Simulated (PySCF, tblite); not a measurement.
# CH11GeNSi2: geometry, infrared bands and NMR shifts

Wanted: the infrared bands and NMR shifts of CH11GeNSi2 (`[SiH3][SiH2]N[CH2][GeH3]`), by calculation.

The runs use tblite 0.8.0 and PySCF 2.14.0, with density-fitted response routines of our own; the level of theory stands in each step. All values are computed, except where a source is named. Atoms are numbered from 0 throughout.

**1. The molecule as given**

16 atoms, charge 0, multiplicity 1; geometry from: force field or distance geometry start.

Bonds of the start (Å): Si0–Si1 2.21, Si1–N2 1.74, N2–C3 1.40, C3–Ge4 1.97, Si0–H5 1.48, Si0–H6 1.47, Si0–H7 1.47, Si1–H8 1.47, Si1–H9 1.51, N2–H10 1.02, C3–H11 1.10, C3–H12 1.12, Ge4–H13 1.56, Ge4–H14 1.54, Ge4–H15 1.57.

**2. Optimising the geometry with GFN2-xTB**

What the job is given:

```
{"job": {"kind": "relax", "xc": "GFN2-xTB", "basis": "xTB"}, "charge": 0, "multiplicity": 1}
Si    -2.853400     0.060700    -0.218800
Si    -0.899100     0.063000     0.823600
N      0.268800    -1.075600     0.225200
C      1.228700    -0.683100    -0.721100
Ge     2.437500     0.729300    -0.083300
H     -3.221500     1.433700    -0.620100
H     -2.871000    -0.773100    -1.426200
H     -3.909500    -0.397900     0.702200
H     -0.450600     1.459800     0.889800
H     -1.212900    -0.289300     2.254300
H      0.397700    -1.958600     0.728400
H      0.848200    -0.372800    -1.707400
H      1.903900    -1.548300    -0.932700
H      3.868600     0.150400     0.146600
H      1.849600     1.424700     1.158500
H      2.607300     1.786100    -1.230400
```

The run is started by

```sh
$ OMP_NUM_THREADS=1 python probes_run.py task.json out
```

One launch serves the whole session: the jobs run in the order shown.

Log:

```text
step      E/eV     max force
  0    -435.99978    2.034
  1    -436.15422    0.794
  2    -436.21667    0.582
  3    -436.26774    0.592
  4    -436.29463    0.517
  5    -436.32608    0.419
  6    -436.34291    0.328
  7    -436.36189    0.323
  8    -436.37865    0.450
  9    -436.39570    0.473
 10    -436.40600    0.304
 11    -436.41096    0.165
 12    -436.41395    0.122
 13    -436.41650    0.145
 14    -436.41950    0.162
 15    -436.42327    0.168
 16    -436.42746    0.181
 17    -436.43186    0.203
 18    -436.43641    0.198
 19    -436.44088    0.174
 20    -436.44501    0.166
 21    -436.44882    0.203
 22    -436.45302    0.262
 23    -436.45873    0.271
 24    -436.46598    0.278
 25    -436.47346    0.221
 26    -436.47986    0.176
 27    -436.48464    0.160
 28    -436.48727    0.309
 29    -436.49086    0.223
 30    -436.49367    0.161
 31    -436.49877    0.230
 32    -436.50165    0.293
 33    -436.50798    0.286
 34    -436.51217    0.167
 35    -436.51619    0.153
 36    -436.51938    0.157
 37    -436.52276    0.213
 38    -436.52586    0.181
 39    -436.52851    0.127
 40    -436.53086    0.115
 41    -436.53306    0.149
 42    -436.53532    0.156
 43    -436.53793    0.145
 44    -436.54082    0.142
 45    -436.54335    0.105
 46    -436.54518    0.123
 47    -436.54692    0.123
 48    -436.54894    0.123
 49    -436.55250    0.165
 50    -436.55557    0.172
 51    -436.55890    0.132
 52    -436.56170    0.175
 53    -436.56419    0.157
 54    -436.56599    0.108
 55    -436.56724    0.086
 56    -436.56817    0.081
 57    -436.56901    0.095
 58    -436.56974    0.064
 59    -436.57024    0.065
 60    -436.57065    0.076
 61    -436.57126    0.080
 62    -436.57232    0.110
 63    -436.57371    0.114
 64    -436.57484    0.077
 65    -436.57546    0.064
 66    -436.57588    0.054
 67    -436.57643    0.074
 68    -436.57740    0.095
 69    -436.57886    0.094
 70    -436.58005    0.070
 71    -436.58048    0.057
 72    -436.58078    0.047
 73    -436.58123    0.053
 74    -436.58189    0.060
 75    -436.58253    0.059
 76    -436.58295    0.041
 77    -436.58324    0.048
 78    -436.58359    0.057
 79    -436.58412    0.063
 80    -436.58474    0.060
 81    -436.58522    0.049
 82    -436.58554    0.045
 83    -436.58589    0.049
 84    -436.58654    0.076
 85    -436.58778    0.113
 86    -436.58976    0.128
 87    -436.59193    0.098
 88    -436.59350    0.083
 89    -436.59450    0.076
 90    -436.59575    0.095
 91    -436.59802    0.132
 92    -436.59838    0.249
 93    -436.60393    0.215
 94    -436.60698    0.175
 95    -436.61020    0.152
 96    -436.61166    0.110
 97    -436.61283    0.080
 98    -436.61528    0.082
 99    -436.61719    0.096
100    -436.62014    0.121
101    -436.62171    0.112
102    -436.62291    0.115
103    -436.62359    0.061
104    -436.62434    0.039
105    -436.62465    0.040
106    -436.62495    0.055
107    -436.62539    0.061
108    -436.62587    0.054
109    -436.62629    0.042
110    -436.62652    0.031
111    -436.62663    0.023
112    -436.62673    0.022
113    -436.62692    0.034
114    -436.62719    0.035
115    -436.62739    0.032
116    -436.62753    0.022
117    -436.62761    0.022
118    -436.62768    0.022
119    -436.62778    0.025
120    -436.62792    0.026
121    -436.62812    0.029
122    -436.62833    0.035
123    -436.62850    0.036
124    -436.62862    0.022
125    -436.62873    0.023
126    -436.62884    0.023
127    -436.62894    0.022
128    -436.62909    0.027
129    -436.62925    0.028
130    -436.62942    0.028
131    -436.62953    0.016
132    -436.62958    0.013
133    -436.62961    0.013
134    -436.62963    0.014
135    -436.62965    0.012
136    -436.62968    0.013
137    -436.62972    0.018
138    -436.62977    0.019
139    -436.62980    0.018
140    -436.62983    0.015
141    -436.62986    0.012
142    -436.62989    0.012
143    -436.62992    0.013
144    -436.62995    0.012
145    -436.62998    0.012
146    -436.63001    0.012
147    -436.63003    0.009
```

The steps of the relaxation: (not every step is listed)

```csv
step,energy from step 0 (eV),largest force (eV/Å)
0,0.0000,2.0337
1,-0.1544,0.7938
2,-0.2169,0.5817
3,-0.2680,0.5919
4,-0.2948,0.5168
5,-0.3263,0.4186
6,-0.3431,0.3283
7,-0.3621,0.3228
8,-0.3789,0.4500
21,-0.4490,0.2031
34,-0.5124,0.1672
47,-0.5471,0.1228
60,-0.5709,0.0760
73,-0.5815,0.0532
86,-0.5900,0.1277
99,-0.6174,0.0962
112,-0.6270,0.0220
125,-0.6290,0.0229
138,-0.6300,0.0194
142,-0.6301,0.0122
143,-0.6301,0.0130
144,-0.6302,0.0124
145,-0.6302,0.0119
146,-0.6302,0.0122
147,-0.6302,0.0093
```

Close pairs (by a distance rule), those that changed most:

```csv
bond,before (Å),after (Å),change (Å)
Si0–Si1,2.215,2.305,+0.091
Ge4–H15,1.569,1.498,-0.071
Ge4–H13,1.561,1.500,-0.061
Ge4–H14,1.540,1.496,-0.044
Si1–H9,1.506,1.468,-0.039
N2–C3,1.404,1.439,+0.035
C3–Ge4,1.965,1.995,+0.029
C3–H12,1.118,1.098,-0.020
```

The next job starts from the end point, and lists it.

**3. Vibrational analysis with GFN2-xTB**

What the job is given:

```
{"job": {"kind": "ir", "xc": "GFN2-xTB", "basis": "xTB"}, "charge": 0, "multiplicity": 1}
Si    -2.605172     0.135680    -0.355351
Si    -0.993135    -0.218105     1.254361
N      0.312266    -1.067748     0.515549
C      0.969887    -0.604005    -0.677381
Ge     2.365111     0.794910    -0.402607
H     -2.564321     1.500888    -0.897334
H     -2.511093    -0.747979    -1.523609
H     -3.953880    -0.049237     0.187097
H     -0.581800     1.049464     1.904173
H     -1.347895    -1.133975     2.344865
H      0.965840    -1.521967     1.138027
H      0.210843    -0.205713    -1.355212
H      1.437827    -1.454942    -1.188998
H      3.404196     0.331205     0.575069
H      1.805807     2.069479     0.146207
H      3.077921     1.130989    -1.676267
```

Log:

```text
mode    cm-1     km/mol
  1      26.6      0.17
  2      60.0      0.10
  3      77.9      0.25
  4     102.1      0.07
  5     127.9      0.67
  6     221.4      6.50
  7     292.7      4.40
  8     390.2     47.31
  9     420.7     47.98
 10     439.8     43.17
 11     452.8     50.94
 12     475.3      5.14
 13     489.6      0.05
 14     536.2     87.10
 15     601.7     15.34
 16     606.7     70.25
 17     693.6    602.31
 18     763.1    534.69
 19     764.5    360.96
 20     793.9    253.62
 21     815.0    138.47
 22     826.2    115.64
 23     834.4    119.87
 24     840.3     50.07
 25     864.7    119.25
 26     870.3     80.56
 27    1141.2     57.18
 28    1142.1     57.23
 29    1250.8     14.54
 30    1366.7     53.33
 31    1453.6      0.37
 32    1953.6    146.51
 33    2045.9    438.51
 34    2056.0    311.78
 35    2072.5    499.49
 36    2197.1     97.14
 37    2209.4    454.84
 38    2219.1    398.51
 39    2237.5    357.49
 40    2872.2     56.30
 41    2939.9     41.74
 42    3413.9      2.98
```

Which atoms move in the most intense modes:

```csv
cm⁻¹,km/mol,atoms
694,602.3,"H8 36 %, H9 36 %"
763,534.7,"H14 24 %, H15 19 %, H13 18 %"
764,361.0,"H13 15 %, H15 13 %, C3 12 %, H12 10 %"
2046,438.5,"H13 57 %, H15 31 %"
2072,499.5,"H8 70 %, H14 20 %"
2209,454.8,"H6 42 %, H9 40 %, H5 13 %"
2219,398.5,"H6 54 %, H9 29 %, H5 14 %"
2238,357.5,H7 96 %
```

**4. Nuclear shieldings: PBE0/pcSseg-1**

Same as in step 3 but for these lines:

```diff
@@ -1,2 +1,2 @@
-{"job": {"kind": "ir", "xc": "GFN2-xTB", "basis": "xTB"}, "charge": 0, "multiplicity": 1}
+{"job": {"kind": "nmr", "xc": "PBE0", "basis": "pcSseg-1"}, "charge": 0, "multiplicity": 1}
 Si    -2.605172     0.135680    -0.355351
```

Method: GIAO PBE0/pcSseg-1 NMR shielding, non-relativistic, gas phase.

Log:

```text
coarse grid: 57736 points
cycle   1  E = -2754.5020594482  dE = -5.532e-01  |g| = 8.859e-01  |ddm| = 3.574e+00
cycle   2  E = -2754.4587851802  dE =  4.327e-02  |g| = 9.406e-01  |ddm| = 1.051e+00
cycle   3  E = -2754.5586611176  dE = -9.988e-02  |g| = 1.535e-01  |ddm| = 7.895e-01
cycle   4  E = -2754.5634529595  dE = -4.792e-03  |g| = 5.441e-02  |ddm| = 1.912e-01
cycle   5  E = -2754.5639404670  dE = -4.875e-04  |g| = 5.578e-03  |ddm| = 4.932e-02
cycle   6  E = -2754.5639455997  dE = -5.133e-06  |g| = 1.251e-03  |ddm| = 6.367e-03
final grid: 118184 points
cycle   7  E = -2754.5639808337  dE =  6.827e-08  |g| = 1.516e-03  |ddm| = 3.234e-03
cycle   8  E = -2754.5639804151  dE =  4.186e-07  |g| = 2.033e-03  |ddm| = 3.517e-03
cycle   9  E = -2754.5639814347  dE = -1.020e-06  |g| = 1.659e-04  |ddm| = 1.940e-03
cycle  10  E = -2754.5639814406  dE = -5.833e-09  |g| = 3.666e-05  |ddm| = 1.714e-04
cycle  11  E = -2754.5639814409  dE = -2.919e-10  |g| = 4.410e-06  |ddm| = 3.806e-05
converged SCF energy = -2754.5639814409

GIAO shielding tensors (ppm)
atom      isotropic    diamagn.    paramagn.     s11        s22        s33       span
  0 Si     472.425     880.516    -408.092    453.617    479.561    484.096     30.478
  1 Si     399.994     880.763    -480.769    334.412    384.169    481.402    146.990
  2 N      251.466     322.798     -71.332    202.975    250.640    300.782     97.807
  3 C      152.740     245.802     -93.063    122.868    145.784    189.566     66.698
  4 Ge    1594.393    2755.760   -1161.367   1499.820   1587.826   1695.534    195.714
  5 H       28.160      29.545      -1.386     24.694     26.497     33.288      8.594
  6 H       28.075      29.560      -1.485     24.413     26.830     32.982      8.569
  7 H       28.390      28.626      -0.236     25.062     25.624     34.485      9.423
  8 H       26.449      30.071      -3.622     22.107     25.742     31.497      9.389
  9 H       26.878      29.602      -2.725     23.240     25.134     32.259      9.019
 10 H       32.070      33.302      -1.232     21.962     31.943     42.304     20.341
 11 H       28.913      31.746      -2.833     23.433     30.302     33.004      9.570
 12 H       28.259      29.490      -1.231     21.860     28.113     34.803     12.943
 13 H       28.477      29.388      -0.911     22.240     23.415     39.775     17.535
 14 H       27.965      29.640      -1.675     21.095     24.161     38.640     17.544
 15 H       28.277      28.894      -0.617     21.604     22.577     40.650     19.046
```

Wall time 29 s (1 thread of Arm Neoverse V1, shared host); peak memory 0.86 GiB.

Shifts follow as δ = σ(reference) − σ, with reference shieldings (ppm) from runs at the same level and on the same kind of geometry: 1H TMS 31.72, 13C TMS 186.9, 29Si TMS 349.2, 15N NH3 267.7, 73Ge GeMe4 1331. The references are single molecules in the gas phase, so shifts against H2O, NH3, PH3, H3PO4 or CFCl3 are not on the usual liquid scales and can be off by tens of ppm. Atoms listed in one row are averaged.

```csv
atoms,environment,σ (ppm),δ (ppm)
C3,sp3 CH2 bonded to Ge and N,152.7,34.2
"H8, H9","hydrogen on a silicon bonded to N, Si",26.66,5.05
"H5, H6, H7",hydrogen on a silicon bonded to Si,28.21,3.51
"H13, H14, H15",hydrogen on a germanium bonded to C,28.24,3.48
"H11, H12",hydrogen on an sp3 CH2 bonded to Ge and N,28.59,3.13
H10,"hydrogen on a nitrogen bonded to C, Si",32.07,-0.35
Si1,"silicon bonded to N, Si, 2 H",400.0,-50.8
Si0,"silicon bonded to Si, 3 H",472.4,-123.3
N2,"nitrogen bonded to C, Si, H",251.5,16.3
Ge4,"germanium bonded to C, 3 H",1594,-263
```

Charges from the same density, by scheme (e):

```csv
atoms,Mulliken,IAO,Hirshfeld,ESP fit
Si0,0.10,0.25,0.21,0.18
Si1,0.48,0.60,0.28,0.46
N2,-0.65,-0.66,-0.24,-0.76
C3,-0.27,-0.37,-0.10,-0.01
Ge4,0.19,0.44,0.28,0.26
```

Mayer bond orders: Si0–Si1 0.90, Si1–N2 0.99, N2–C3 0.94, C3–Ge4 0.94.

**5. Results**

| quantity | value |
| --- | --- |
| strongest single infrared mode (GFN2-xTB) | 694 cm⁻¹, 602 km/mol |
| zero-point energy (GFN2-xTB) | 65.7 kcal/mol |
| 13C shifts against TMS (PBE0/pcSseg-1) | 34.2 ppm |
| 1H shifts against TMS (PBE0/pcSseg-1, means over atoms taken as alike) | 5.05, 3.51, 3.48, 3.13, -0.35 ppm |
| 29Si shifts against TMS (PBE0/pcSseg-1) | -50.8, -123.3 ppm |
| 15N shifts against NH3 (PBE0/pcSseg-1) | 16.3 ppm |
| 73Ge shifts against GeMe4 (PBE0/pcSseg-1) | -263 ppm |

In words: The optimisation took 147 steps and gained 0.630 eV; among the close pairs (by a distance rule), Si0–Si1 changed most, from 2.215 to 2.305 Å. All 42 modes are real, so the xTB geometry is a minimum. The strongest single mode, at 694 cm⁻¹, moves mainly H8 and H9. GFN2-xTB is a fitted tight-binding method: band positions and strengths are rough. Its intensities can rank the bands wrongly. At PBE0/pcSseg-1: The largest span, 196 ppm, is at Ge4, where the paramagnetic term is -1161 ppm. Spin-orbit coupling is left out, which matters for shieldings and couplings at and beside the heavy atoms.
